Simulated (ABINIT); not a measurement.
Runs of ABINIT 10.8.3 (patched build) on Mg2Al. It takes space group F-43m (No. 216, cubic). Conventional cell: a = 5.684 Å, b = 5.684 Å, c = 5.684 Å, α = 90.00°, β = 90.00°, γ = 90.00°. Around Mg (site symmetry -43m) lie 4 Al at 2.46 Å and 4 Mg at 2.46 Å. Mg (site symmetry -43m) has 4 Mg at 2.46 Å as nearest neighbours. Al (site symmetry -43m) is surrounded by 4 Mg at 2.46 Å. The cell was built by a generator and needn't be a form met in nature.

| task | level | cell | cell freedom (optcell) | cutoff smearing ecutsm (Ha) | optimiser (ionmov) | force stop (Ha/bohr) | k mesh for the DOS | gap on the mesh (eV) | pressure (GPa) | relaxed volume (Å³/atom) |
| --- | --- | --- | --- | --- | --- | --- | --- | --- | --- | --- |
| single point | PBEsol | cell taken from the last step of an earlier PBE relaxation by this program, which needn't have reached its minimum | - | - | - | - | - | none | -0.9 | - |
| relaxation of cell and atoms | PBE | relaxed | 2 | 0.5 | 2 | 0.0001 | - | none | 0.0 | (a) |
| relaxation of cell and atoms | PBE | relaxed from: cell taken from the last step of an earlier PBE relaxation by this program, which needn't have reached its minimum | 1 | 0.5 | 22 | 0.0005 | - | none | 0.0 | 24.66 |
| projected density of states | PBE | cell taken from the last step of an earlier PBE relaxation by this program, which needn't have reached its minimum | - | - | - | - | 11 × 11 × 11 | none | -0.2 | - |

Alike in all rows: potentials or basis JTH PAW PBE v2.0; no spin polarisation; k mesh 8 × 8 × 8; cutoff (eV) 544; smearing fermi-dirac 0.05 eV.

Question: Fill in the values left out.

Answer: (a) 24.52.

Caveats: the PAW data sets were made with another functional, which shifts forces and pressure a little (some runs); the volume moved by over 15 % (some runs).

A gap of «none» marks a metal or a gap under the smearing width.

Cost: 4 timed runs behind this (inputs of 3 atoms) needed 36 s to 2.9 min of wall time each, on one thread of Arm Neoverse V1. Among them: PBEsol single point, 36 s; PBE cell relaxation (2 runs), 96 s to 2.9 min each. Launch command: `abinit run.abi > log 2>&1`. The times give a sense of scale, and aren't a controlled comparison. The hosts were shared with other jobs, which can slow a run.
